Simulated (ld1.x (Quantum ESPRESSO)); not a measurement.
# Pt, ultrasoft: a sweep of the scale of all radii

One potential is built and tested. Then the scale of all radii is changed, to learn what it costs or gains.

Program: ld1.x (Quantum ESPRESSO) 7.5. Reference atom: LDA (PZ), fully relativistic, spherical and spin-unpolarised. All values are calculated.

1 further run of the same task is left out (it didn't finish).

## Step 1: The design

Typed settings, in words:

```json
{
 "element": "platinum (Pt, Z = 78)",
 "type": "ultrasoft",
 "frozen core": "[Xe] 4f14",
 "valence charge": "10",
 "reference configuration": "5d9 6s1 6p0",
 "partial waves": "6s (bound): rcut 1.65, rcutus 2.20 bohr; 6s channel at 1.3 Ry: rcut 1.65, rcutus 2.20 bohr; 6p (bound, empty): rcut 3.20, rcutus 4.20 bohr; 6p channel at 1.95 Ry: rcut 3.20, rcutus 4.20 bohr; 5d (bound): rcut 2.20, rcutus 2.35 bohr; 5d channel at 0.45 Ry: rcut 2.20, rcutus 2.35 bohr",
 "local potential": "all-electron potential smoothed inside 4.05 bohr (lloc = -2)",
 "core correction": "not asked for",
 "augmentation charge": "PSQ, inside the norm-conserving radii"
}
```

The outer shells as boxes (Hund's rule for the drawing; the calculation is spin-unpolarised):

```
[Xe] core
4f [↑↓][↑↓][↑↓][↑↓][↑↓][↑↓][↑↓]
5d [↑↓][↑↓][↑↓][↑↓][↑ ]
6s [↑ ]
6p [  ][  ][  ]
```

An earlier all-electron run gives the scale for the radii.

All-electron outer shells of the reference configuration (LDA (PZ), scalar-relativistic, ld1.x):

```json
{"shell": "4f", "level (eV)": "-70.51", "outermost node (bohr)": "–", "outermost maximum (bohr)": "0.38"}
{"shell": "5p", "level (eV)": "-56.29", "outermost node (bohr)": "0.53", "outermost maximum (bohr)": "0.98"}
{"shell": "5d", "level (eV)": "-6.38", "outermost node (bohr)": "0.57", "outermost maximum (bohr)": "1.26"}
{"shell": "6s", "level (eV)": "-5.97", "outermost node (bohr)": "1.14", "outermost maximum (bohr)": "2.38"}
{"shell": "6p", "level (eV)": "-0.96", "outermost node (bohr)": "1.36", "outermost maximum (bohr)": "3.55"}
```

## Step 2: Generation of the first potential

Pt.in

```
 &input
   title='Pt', zed=78., rel=2, dft='PZ', iswitch=3,
   config='[Xe] 4f14 5d9 6s1 6p0', rel_dist='average',
   nld=5, rlderiv=4.55, eminld=-2.0, emaxld=5.0, deld=0.02
 /
 &inputp
   pseudotype=3, tm=.true., lloc=-2, rcloc=4.05,
   nlcc=.false.,
   which_augfun='PSQ', rmatch_augfun_nc=.true.,
   file_pseudopw='Pt.UPF', file_wfcaegen='ae.wfc', file_wfcncgen='nc.wfc', file_beta='beta', file_chi='chi', file_wfcusgen='us.wfc'
 /
6
6S  1  0   1.00   0.00  1.65  2.20  0.0
6S  1  0   0.00   1.30  1.65  2.20  0.0
6P  2  1   0.00   0.00  3.20  4.20  0.0
6P  2  1   0.00   1.95  3.20  4.20  0.0
5D  3  2   9.00   0.00  2.20  2.35  0.0
5D  3  2   0.00   0.45  2.20  2.35  0.0
 &test
   configts(1)='5d9 6s1 6p0'
 /
```

Command:

```sh
$ ld1.x < Pt.in > Pt.out
```

Output in Pt.out (without the banner and most projector matrices):

```text
     Program LD1 v.7.5
 state nlj           5           2   1.5000000000000000       not converged
 state nlj           5           2   2.5000000000000000       not converged
 state nlj           5           1  0.50000000000000000       not converged
 state nlj           5           1   1.5000000000000000       not converged
 state nlj           4           3   2.5000000000000000       not converged
 state nlj           4           3   3.5000000000000000       not converged
 state nlj           5           2   1.5000000000000000       not converged
 state nlj           5           2   2.5000000000000000       not converged
 state nlj           6           0  0.50000000000000000       not converged
 state nlj           6           1  0.50000000000000000       not converged
 state nlj           6           1   1.5000000000000000       not converged
 classical turning point too close to mesh           6           1           1
 classical turning point too close to mesh           6           1          -2
     --------------------------- All-electron run ----------------------------

     Pt
     dirac relativistic calculation

     atomic number is 78.00
     dft =PZ   lsd =0 sic =0 latt =0  beta=0.20 tr2=1.0E-14
     Exchange-correlation= PZ
                           (   1   1   0   0   0   0   0)
     mesh =1277 r(mesh) =  98.81913 a.u. xmin = -7.00 dx = 0.01250
     1 Ry =  13.60569312 eV, c = 137.03599908

     n l j   nl                  e(Ry)          e(Ha)          e(eV)
     Spin orbit split results
     1 0 0.5 1S 1( 2.00)     -5751.3648     -2875.6824    -78251.3040
     2 0 0.5 2S 1( 2.00)     -1009.6801      -504.8401    -13737.3979
     2 1 0.5 2P 1( 2.00)      -967.9098      -483.9549    -13169.0834
     2 1 1.5 2P 1( 4.00)      -840.9503      -420.4751    -11441.7116
     3 0 0.5 3S 1( 2.00)      -237.1183      -118.5591     -3226.1584
     3 1 0.5 3P 1( 2.00)      -218.3498      -109.1749     -2970.8009
     3 1 1.5 3P 1( 4.00)      -190.4475       -95.2237     -2591.1697
     4 0 0.5 4S 1( 2.00)       -50.9031       -25.4516      -692.5723
     4 1 0.5 4P 1( 2.00)       -42.9464       -21.4732      -584.3155
     4 1 1.5 4P 1( 4.00)       -36.2828       -18.1414      -493.6523
     3 2 1.5 3D 1( 4.00)      -159.1255       -79.5627     -2165.0125
     3 2 2.5 3D 1( 6.00)      -153.1075       -76.5538     -2083.1338
     5 0 0.5 5S 1( 2.00)        -7.4939        -3.7469      -101.9595
     5 1 0.5 5P 1( 2.00)        -4.9464        -2.4732       -67.2991
     5 1 1.5 5P 1( 4.00)        -3.8360        -1.9180       -52.1920
     4 2 1.5 4D 1( 4.00)       -23.2355       -11.6177      -316.1347
     4 2 2.5 4D 1( 6.00)       -21.9964       -10.9982      -299.2764
     4 3 2.5 4F 1( 6.00)        -5.3098        -2.6549       -72.2435
     4 3 3.5 4F 1( 8.00)        -5.0556        -2.5278       -68.7854
     5 2 1.5 5D 1( 3.60)        -0.5306        -0.2653        -7.2191
     5 2 2.5 5D 1( 5.40)        -0.4322        -0.2161        -5.8806
     6 0 0.5 6S 1( 1.00)        -0.4398        -0.2199        -5.9836
     6 1 0.5 6P 1( 0.00)        -0.1019        -0.0510        -1.3865
     6 1 1.5 6P 1( 0.00)        -0.0615        -0.0308        -0.8372
     Averaged results
     1 0     1S 1( 2.00)     -5751.3648     -2875.6824    -78251.3040
     2 0     2S 1( 2.00)     -1009.6801      -504.8401    -13737.3979
     2 1     2P 1( 6.00)      -883.2701      -441.6351    -12017.5022
     3 0     3S 1( 2.00)      -237.1183      -118.5591     -3226.1584
     3 1     3P 1( 6.00)      -199.7483       -99.8741     -2717.7134
     4 0     4S 1( 2.00)       -50.9031       -25.4516      -692.5723
     4 1     4P 1( 6.00)       -38.5040       -19.2520      -523.8734
     3 2     3D 1(10.00)      -155.5147       -77.7574     -2115.8853
     5 0     5S 1( 2.00)        -7.4939        -3.7469      -101.9595
     5 1     5P 1( 6.00)        -4.2062        -2.1031       -57.2277
     4 2     4D 1(10.00)       -22.4920       -11.2460      -306.0198
     4 3     4F 1(14.00)        -5.1646        -2.5823       -70.2675
     5 2     5D 1( 9.00)        -0.4716        -0.2358        -6.4160
     6 0     6S 1( 1.00)        -0.4398        -0.2199        -5.9836
     6 1     6P 1( 0.00)        -0.0750        -0.0375        -1.0203

     final scf error:  8.3E-15 reached in  38 iterations

     Etot =  -36872.877801 Ry,  -18436.438900 Ha, -501681.059916 eV

     Ekin =   42192.241013 Ry,   21096.120506 Ha,  574054.683393 eV
     Encl =  -92747.068920 Ry,  -46373.534460 Ha,-1261888.157782 eV
     Eh   =   14375.540045 Ry,    7187.770022 Ha,  195589.186325 eV
     Exc  =    -693.589938 Ry,    -346.794969 Ha,   -9436.771852 eV

     normalization and overlap integrals

     s(1S/1S) =  1.000000  <r> =   0.0172  <r2> =    0.0004  r(max) =   0.0106
     s(2S/2S) =  1.000000  <r> =   0.0717  <r2> =    0.0061  r(max) =   0.0612
     s(2P/2P) =  1.000000  <r> =   0.0591  <r2> =    0.0044  r(max) =   0.0459
     s(2P/2P) =  1.000000  <r> =   0.0675  <r2> =    0.0055  r(max) =   0.0526
     s(3S/3S) =  1.000000  <r> =   0.1867  <r2> =    0.0400  r(max) =   0.1726
     s(3P/3P) =  1.000000  <r> =   0.1769  <r2> =    0.0365  r(max) =   0.1622
     s(3P/3P) =  1.000000  <r> =   0.1924  <r2> =    0.0430  r(max) =   0.1770
     s(4S/4S) =  1.000000  <r> =   0.4152  <r2> =    0.1948  r(max) =   0.3890
     s(4P/4P) =  1.000000  <r> =   0.4180  <r2> =    0.1991  r(max) =   0.3890
     s(4P/4P) =  1.000000  <r> =   0.4522  <r2> =    0.2326  r(max) =   0.4193
     s(3D/3D) =  1.000000  <r> =   0.1677  <r2> =    0.0330  r(max) =   0.1378
     s(3D/3D) =  1.000000  <r> =   0.1724  <r2> =    0.0348  r(max) =   0.1413
     s(5S/5S) =  1.000000  <r> =   0.9522  <r2> =    1.0185  r(max) =   0.8657
     s(5P/5P) =  1.000000  <r> =   1.0334  <r2> =    1.2091  r(max) =   0.9215
     s(5P/5P) =  1.000000  <r> =   1.1351  <r2> =    1.4613  r(max) =   1.0058
     s(4D/4D) =  1.000000  <r> =   0.4619  <r2> =    0.2470  r(max) =   0.4141
     s(4D/4D) =  1.000000  <r> =   0.4732  <r2> =    0.2591  r(max) =   0.4246
     s(4F/4F) =  1.000000  <r> =   0.5126  <r2> =    0.3202  r(max) =   0.3842
     s(4F/4F) =  1.000000  <r> =   0.5199  <r2> =    0.3296  r(max) =   0.3890
     s(5D/5D) =  1.000000  <r> =   1.6495  <r2> =    3.2975  r(max) =   1.2439
     s(5D/5D) =  1.000000  <r> =   1.7403  <r2> =    3.7012  r(max) =   1.2915
     s(6S/6S) =  1.000000  <r> =   2.9042  <r2> =    9.7043  r(max) =   2.3828
     s(6P/6P) =  1.000000  <r> =   4.2509  <r2> =   21.6208  r(max) =   3.2165
     s(6P/6P) =  1.000000  <r> =   4.9860  <r2> =   30.0217  r(max) =   3.6906

     ------------------------ End of All-electron run ------------------------

     --------------------- Generating US pseudopotential ---------------------

      Generating local potential from pseudized AE potential:
      Matching radius rcloc =   4.0500
      Enforcing V''(0)=0 (lloc=-2)

      Local pseudo, rcloc= 4.028 Estimated cut-off energy=     1.93 Ry

     Fully relativistic calculation: |psi|^2

     Wfc 6S LC norm =  0.99994273 SC norm =  0.00005700 missing  0.00000026

     Wfc 6P LC norm =  0.99997543 SC norm =  0.00002450 missing  0.00000007

     Wfc 6P LC norm =  0.99998267 SC norm =  0.00001606 missing  0.00000127

     Wfc 5D LC norm =  0.99980162 SC norm =  0.00019837 missing  0.00000000

     Wfc 5D LC norm =  0.99981967 SC norm =  0.00018027 missing  0.00000006
      Wfc-us  6S rcutus= 2.211  Estimated cut-off energy=     8.83 Ry
      Wfc-us  6S rcutus= 2.211  Estimated cut-off energy=    11.45 Ry
      Wfc-us  6P rcutus= 4.235  Estimated cut-off energy=     4.34 Ry
      Wfc-us  6P rcutus= 4.235  Estimated cut-off energy=     4.25 Ry
      Wfc-us  6P rcutus= 4.235  Estimated cut-off energy=     4.81 Ry
      Wfc-us  6P rcutus= 4.235  Estimated cut-off energy=     4.42 Ry
      Wfc-us  5D rcutus= 2.324  Estimated cut-off energy=    21.85 Ry
      Wfc-us  5D rcutus= 2.324  Estimated cut-off energy=    21.73 Ry
      Wfc-us  5D rcutus= 2.324  Estimated cut-off energy=    35.76 Ry
      Wfc-us  5D rcutus= 2.324  Estimated cut-off energy=    33.54 Ry

     Q pseudized with Bessel functions
     Expected ecutrho=     145.3270 due to l1=  2   l2=  2

     ------------------- End of pseudopotential generation -------------------

 state nlj           5           2   1.5000000000000000       not converged
 state nlj           5           2   2.5000000000000000       not converged
 state nlj           5           1  0.50000000000000000       not converged
 state nlj           5           1   1.5000000000000000       not converged
 state nlj           4           3   2.5000000000000000       not converged
 state nlj           4           3   3.5000000000000000       not converged
 state nlj           5           2   1.5000000000000000       not converged
 state nlj           5           2   2.5000000000000000       not converged
 state nlj           6           0  0.50000000000000000       not converged
 state nlj           6           1  0.50000000000000000       not converged
 state nlj           6           1   1.5000000000000000       not converged
 classical turning point too close to mesh           6           1           1
 classical turning point too close to mesh           6           1          -2
     [... the all-electron block is printed once more ...]


     Computing logarithmic derivative in   4.53607
     Computing logarithmic derivative in   4.53607
     Computing the partial wave expansion
     R is outside the sphere for l=    0 j= 0.50
     R is outside the sphere for l=    0 j= 0.50
     R is outside the sphere for l=    1 j= 0.50
     R is outside the sphere for l=    1 j= 0.50
     R is outside the sphere for l=    1 j= 1.50
     R is outside the sphere for l=    1 j= 1.50
     R is outside the sphere for l=    2 j= 1.50
     R is outside the sphere for l=    2 j= 1.50
     R is outside the sphere for l=    2 j= 2.50
     R is outside the sphere for l=    2 j= 2.50

     ---------------------- Testing the pseudopotential ----------------------

     Pt
     dirac relativistic calculation

     atomic number is 78.00   valence charge is 10.00
     dft =PZ   lsd =0 sic =0 latt =0  beta=0.20 tr2=1.0E-14
     mesh =1277 r(mesh) =  98.81913 xmin = -7.00 dx = 0.01250

     n l  j  nl             e AE (Ry)       e PS (Ry)    De AE-PS (Ry)
     3 2 1.5 5D   1( 3.60)       -0.53059       -0.53059       -0.00000
     3 2 2.5 5D   1( 5.40)       -0.43222       -0.43222        0.00000
     1 0 0.5 6S   1( 1.00)       -0.43978       -0.43978        0.00000
     2 1 0.5 6P   1( 0.00)       -0.10191       -0.10191        0.00000
     2 1 1.5 6P   1( 0.00)       -0.06153       -0.06153        0.00000

     eps = 5.4E-16  iter =  1

     Etot =  -36872.877801 Ry,  -18436.438900 Ha, -501681.059916 eV
     Etotps =   -54.211037 Ry,     -27.105518 Ha,    -737.578728 eV

     Ekin =      20.629823 Ry,      10.314911 Ha,     280.683038 eV
     Encl =    -100.476642 Ry,     -50.238321 Ha,   -1367.054364 eV
     Ehrt =      52.208787 Ry,      26.104394 Ha,     710.336735 eV
     Ecxc =      -8.696978 Ry,      -4.348489 Ha,    -118.328416 eV
     Epseu=     -17.876026 Ry,      -8.938013 Ha,    -243.215722 eV

     ---------------------- End of pseudopotential test ----------------------
```

It took 2.8 s on 1 thread, shared host. (Generation and the later configuration tests together.)

## Step 3: Transferability test

Pt.test.in

```
 &input
   title='Pt', zed=78., rel=2, dft='PZ', iswitch=2,
   config='[Xe] 4f14 5d9 6s1 6p0', rel_dist='average'
 /
 &test
   file_pseudo='Pt.UPF', nconf=8,
   configts(1)='5d9 6s1 6p0',
   configts(2)='5d9 6s0 6p0',
   configts(3)='5d8 6s0 6p0',
   configts(4)='5d7 6s0 6p0',
   configts(5)='5d9 6s0 6p1',
   configts(6)='5d6 6s0 6p0',
   configts(7)='5d9.5 6s0.5 6p0',
   configts(8)='5d10 6s0 6p0'
 /
```

Command:

```sh
$ ld1.x < Pt.test.in > Pt.test.out
```

Pt.test.out, the pseudopotential blocks, each with the warnings that came before it:

```text
     ---------------------- Testing the pseudopotential ----------------------

     Pt
     dirac relativistic calculation

     atomic number is 78.00   valence charge is 10.00
     dft =PZ   lsd =0 sic =0 latt =0  beta=0.20 tr2=1.0E-14
     mesh =1277 r(mesh) =  98.81913 xmin = -7.00 dx = 0.01250

     n l  j  nl             e AE (Ry)       e PS (Ry)    De AE-PS (Ry)
     3 2 1.5 5D   1( 3.60)       -0.53059       -0.53059       -0.00000
     3 2 2.5 5D   1( 5.40)       -0.43222       -0.43222       -0.00000
     1 0 0.5 6S   1( 1.00)       -0.43978       -0.43978        0.00000
     2 1 0.5 6P   1( 0.00)       -0.10191       -0.10191        0.00000
     2 1 1.5 6P   1( 0.00)       -0.06153       -0.06153        0.00000

     eps = 1.6E-15  iter =  1

     Etot =  -36872.877801 Ry,  -18436.438900 Ha, -501681.059916 eV
     Etotps =   -54.211037 Ry,     -27.105518 Ha,    -737.578727 eV

     Ekin =      20.629823 Ry,      10.314911 Ha,     280.683040 eV
     Encl =    -100.476642 Ry,     -50.238321 Ha,   -1367.054363 eV
     Ehrt =      52.208787 Ry,      26.104394 Ha,     710.336734 eV
     Ecxc =      -8.696978 Ry,      -4.348489 Ha,    -118.328416 eV
     Epseu=     -17.876026 Ry,      -8.938013 Ha,    -243.215722 eV

     ---------------------- End of pseudopotential test ----------------------

     Warning: n=3, l=2 expected 0 nodes, found 1
     ---------------------- Testing the pseudopotential ----------------------

     Pt
     [...]
     n l  j  nl             e AE (Ry)       e PS (Ry)    De AE-PS (Ry)
     3 2 1.5 5D   1( 3.60)       -1.13539       -1.14535        0.00996  !
     3 2 2.5 5D   1( 5.40)       -1.03385       -1.04196        0.00810  !
     1 0 0.5 6S   1( 0.00)       -0.97507       -0.97266       -0.00241
     2 1 0.5 6P   1( 0.00)       -0.55914       -0.55440       -0.00474
     2 1 1.5 6P   1( 0.00)       -0.48343       -0.47959       -0.00384

     eps = 1.7E-15  iter = 10

     Etot =  -36872.175265 Ry,  -18436.087633 Ha, -501671.501439 eV
     Etotps =   -53.509894 Ry,     -26.754947 Ha,    -728.039191 eV
     dEtot_ae =       0.702535 Ry
     dEtot_ps =       0.701143 Ry,   Delta E=       0.001392 Ry

     [...]
     ---------------------- End of pseudopotential test ----------------------

     ---------------------- Testing the pseudopotential ----------------------

     Pt
     [...]
     n l  j  nl             e AE (Ry)       e PS (Ry)    De AE-PS (Ry)
     3 2 1.5 5D   1( 3.20)       -1.99071       -2.07485        0.08414  !
     3 2 2.5 5D   1( 4.80)       -1.87932       -1.94925        0.06993  !
     1 0 0.5 6S   1( 0.00)       -1.65611       -1.68253        0.02643  !
     2 1 0.5 6P   1( 0.00)       -1.15460       -1.15442       -0.00018
     2 1 1.5 6P   1( 0.00)       -1.03899       -1.03410       -0.00489

     eps = 3.4E-15  iter = 28

     Etot =  -36870.685061 Ry,  -18435.342530 Ha, -501651.226171 eV
     Etotps =   -51.978548 Ry,     -25.989274 Ha,    -707.204178 eV
     dEtot_ae =       2.192740 Ry
     dEtot_ps =       2.232488 Ry,   Delta E=      -0.039748 Ry

     [...]
     ---------------------- End of pseudopotential test ----------------------

     BEWARE! Errors in PS-KS equations
     Warning: n=1, l=0 expected 0 nodes, found 3
     Warning: n=2, l=1 expected 0 nodes, found 3
     ---------------------- Testing the pseudopotential ----------------------

     Pt
     [...]
     n l  j  nl             e AE (Ry)       e PS (Ry)    De AE-PS (Ry)
     3 2 1.5 5D   1( 2.80)       -2.94244       -4.20749        1.26505  !
     3 2 2.5 5D   1( 4.20)       -2.82080       -2.82080        0.00000
     1 0 0.5 6S   1( 0.00)       -2.40732       -2.40732        0.00000
     2 1 0.5 6P   1( 0.00)       -1.82859       -1.82859        0.00000
     2 1 1.5 6P   1( 0.00)       -1.67357       -1.67357        0.00000

     eps = 1.5E-20  iter =  6

     Etot =  -36868.295591 Ry,  -18434.147796 Ha, -501618.715786 eV
     Etotps =   -23.628306 Ry,     -11.814153 Ha,    -321.479482 eV
     dEtot_ae =       4.582209 Ry
     dEtot_ps =      30.582730 Ry,   Delta E=     -26.000521 Ry

     [...]
     ---------------------- End of pseudopotential test ----------------------

     ---------------------- Testing the pseudopotential ----------------------

     Pt
     [...]
     n l  j  nl             e AE (Ry)       e PS (Ry)    De AE-PS (Ry)
     3 2 1.5 5D   1( 3.60)       -0.67023       -0.68215        0.01192  !
     3 2 2.5 5D   1( 5.40)       -0.56999       -0.58029        0.01031  !
     1 0 0.5 6S   1( 0.00)       -0.54489       -0.54589        0.00100
     2 1 0.5 6P   1( 0.33)       -0.18433       -0.18331       -0.00102
     2 1 1.5 6P   1( 0.67)       -0.13641       -0.13571       -0.00069

     eps = 6.9E-15  iter = 11

     Etot =  -36872.500464 Ry,  -18436.250232 Ha, -501675.925984 eV
     Etotps =   -53.833016 Ry,     -26.916508 Ha,    -732.435500 eV
     dEtot_ae =       0.377337 Ry
     dEtot_ps =       0.378020 Ry,   Delta E=      -0.000683 Ry

     [...]
     ---------------------- End of pseudopotential test ----------------------
```

4 tests gave no usable energy difference (5d7 6s0 6p0; 5d6 6s0 6p0; 5d9.5 6s0.5 6p0; 5d10 6s0 6p0); the test run stopped with "negative rho".

The tests as a table, with energies relative to 5d9 6s1 6p0. A star marks tests that logged a warning.

| valence configuration | charge | ΔE all-electron (eV) | error AE − PS (meV) |
| --- | --- | --- | --- |
| 5d9 6s0 6p0 * | +1 | 9.558 | +19 |
| 5d8 6s0 6p0 | +2 | 29.834 | -541 |
| 5d9 6s0 6p1 | 0 | 5.134 | -9.3 |

## Step 4: Scattering by logarithmic derivatives

Taken from the files of the generation run. The phase is arctan(r·u′/u) with u = r·R, unwrapped, with energies in Ry. A pole is an energy at which the radial function vanishes at the test radius. The pseudo phase is shifted by a multiple of π to meet the all-electron one at the reference energy. Levels narrower than the energy grid can be missing from the poles. Left out: s, where the overlap operator is not positive , so their phases aren't trusted. The last column is the largest difference on the grid between −1 and +1 Ry.

```tsv
channel	radius (bohr)	reference (Ry)	poles AE	poles PS	window around the reference with phases within 0.05 rad (Ry)	largest difference near zero (rad)
p1/2	4.54	-0.10	0.24, 2.62	0.24, 2.60	below 3.5	0.010
p3/2	4.54	-0.06	0.39, 2.91	0.39, 2.82	below 1.3	0.010
d3/2	4.54	-0.53	-0.52, 1.38, 4.24	-0.52, 1.39, 4.56	below 2.3	0.001
d5/2	4.54	-0.43	-0.41, 1.44, 4.32	-0.41, 1.44, 4.63	below 2.4	0.001
```

Phases (rad) along the scan:

```csv
E (Ry),p3/2 AE,p3/2 PS,d3/2 AE,d3/2 PS
-2.00,1.408,1.407,1.418,1.418
-1.52,1.381,1.380,1.396,1.396
-1.04,1.333,1.331,1.360,1.360
-0.56,1.206,1.204,0.978,0.978
-0.08,-0.286,-0.286,-1.937,-1.937
0.40,-1.575,-1.579,-2.758,-2.757
0.88,-1.784,-1.794,-4.477,-4.476
1.36,-2.493,-2.546,-4.706,-4.704
1.84,-4.397,-4.398,-4.828,-4.821
2.32,-4.618,-4.620,-5.071,-5.019
2.80,-4.699,-4.710,-7.173,-6.735
3.28,-4.756,-4.795,-7.697,-7.642
3.76,-4.822,-5.102,-7.800,-7.770
4.24,-4.969,-7.626,-7.854,-7.827
4.72,-6.380,-7.793,-7.900,-7.867
```

## Step 5: Plane-wave convergence, by spherical Bessel functions

This step uses the generator's waves and projectors in a separate script. Basis: spherical Bessel functions vanishing at 20 bohr, q² up to the cutoff; potential fixed at the reference.

No cutoffs are read. The overlap operator is not positive in s (lowest eigenvalue -0.857), so the test is not defined there. The ghost test is not conclusive.

(Part 1 of 2 ends here.)
